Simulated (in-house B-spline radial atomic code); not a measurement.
**In²⁴⁺: excited configurations**

Wanted: excitation energies of In²⁴⁺ as differences of total energies (ΔSCF).

Method: non-relativistic Hartree-Fock, average of configuration, point nucleus, basis-set limit. Code: in-house B-spline radial atomic code version 1.

### 1 Starting point

- element: indium (Z = 49)
- charge: +24
- electrons: 25
- configuration: [Ar] 3d7
- Hamiltonian: non-relativistic
- nucleus: point

Outer shells as boxes (Hund's rule):

[Ar] 3d7
```
[Ar] core
3d [↑↓][↑↓][↑ ][↑ ][↑ ]
```

The boxes draw the filling by Hund's rule, which heavy ions in jj coupling don't follow; these runs average over all states of the configuration.

Settings of the run:

```ini
Z = 49
electrons = 25.0
configuration = [Ar] 3d7
hamiltonian = nr
method = hf
spin_polarised = False
```

This reference run was done before. Its total energy is -5428.907726 hartree, and its levels are (the highest eight at most):

```csv
orbital,occupation,energy (eV),<r> (bohr)
1s,2,-28029.0,0.03105
2s,2,-4921.43,0.1336
2p,6,-4647.99,0.1141
3s,2,-1569.69,0.3461
3p,6,-1456.20,0.3357
3d,7,-1267.13,0.3017
```

### 2 [Ne] 3s2 3p5 3d6 4s1 4f1

Settings of the run:

```ini
Z = 49
electrons = 25.0
configuration = [Ne] 3s2 3p5 3d6 4s1 4f1
hamiltonian = nr
method = hf
spin_polarised = False
```

The program writes no log. Results of the run, from its result record (rounded, main fields):

```text
{
  "status": "converged",
  "iterations": 8,
  "energy [hartree]": {"total": -5376.0601218, "kinetic": 5376.06013217, "nuclear": -11915.8576771, "coulomb": 1277.94686873, "exact_exchange": -114.209445587},
  "orbitals [hartree, bohr; first row names the columns]": [
    ["name", "occ", "eps", "<r>"],
    ["1s", 2.0, -1033.4274, 0.031044],
    ["2s", 2.0, -183.84128, 0.13332],
    ["2p", 6.0, -173.83376, 0.11406],
    ["3s", 2.0, -59.262668, 0.3422],
    ["3p", 5.0, -55.283987, 0.33094],
    ["3d", 6.0, -48.598046, 0.29577],
    ["4s", 1.0, -27.43034, 0.69498],
    ["4f", 1.0, -20.818891, 0.64747]
  ],
  "sum_r [bohr^k]": {"-1": 243.1808, "1": 6.469216, "2": 2.661183},
  "energy_minus_base [hartree]": 52.8476045
}
```

Run time: 0.12 s. Hardware: 1 thread, shared host.

energy_minus_base is the energy less that of the reference run.

### 3 All configurations in order

| net move | configuration | energy above the reference (eV) | largest <r> (bohr) |
| --- | --- | --- | --- |
| 3d, 3p → 4f, 4s | [Ne] 3s2 3p5 3d6 4s1 4f1 | 1438.06 | 0.695 |

The promotion costs 1438.06 eV. Koopmans' estimate of the ionisation threshold is 1267.13 eV; 1 configuration exceeds it by over 2 % and could autoionise. These are averages over configurations, without correlation, not spectroscopic levels.
